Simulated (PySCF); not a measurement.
# C6MnN6 ([Mn(CN)6]3-): the cost of one run

Programs: PySCF 2.14.0, with routines of our own; each step states its level. All values are computed. Atoms count from 0.

## 1. The starting structure

13 atoms, charge -3, states of the metal's open shell are computed; geometry from: model start, shaken.

## 2. Relaxing the molecule at PBE0-D3(BJ)/def2-SVP

Job settings and geometry (Å):

```
{"job": {"xc": "PBE0", "basis": "def2-SVP", "d3": "d3bj", "grid": 1, "maxiter": 45, "solvent": "water", "kind": "geom"}, "charge": -3, "metal": "Mn", "open_shell": "d4"}
Mn     0.000020     0.004480    -0.004110
C     -0.013360    -0.006820     1.965130
N      0.000900     0.020100     3.137620
C     -0.009310     0.007350    -1.974650
N      0.001580    -0.013960    -3.145440
C      1.990430    -0.020160    -0.006860
N      3.116480    -0.019340    -0.027630
C     -1.983530    -0.019010     0.004070
N     -3.142650    -0.002800    -0.037750
C     -0.008080     1.979270     0.001700
N     -0.022950     3.137830    -0.014680
C     -0.012130    -1.964090    -0.012110
N     -0.000490    -3.131730    -0.008750
```

Command:

```sh
> OMP_NUM_THREADS=1 python lf_run.py task.json out
```

One launch serves the whole session: the jobs run in the order shown.

Q: Estimate the wall time and peak memory of this first job on 1 thread of Arm Neoverse V2, shared host.

About 9.7 min, with a peak of 1.4 GiB.
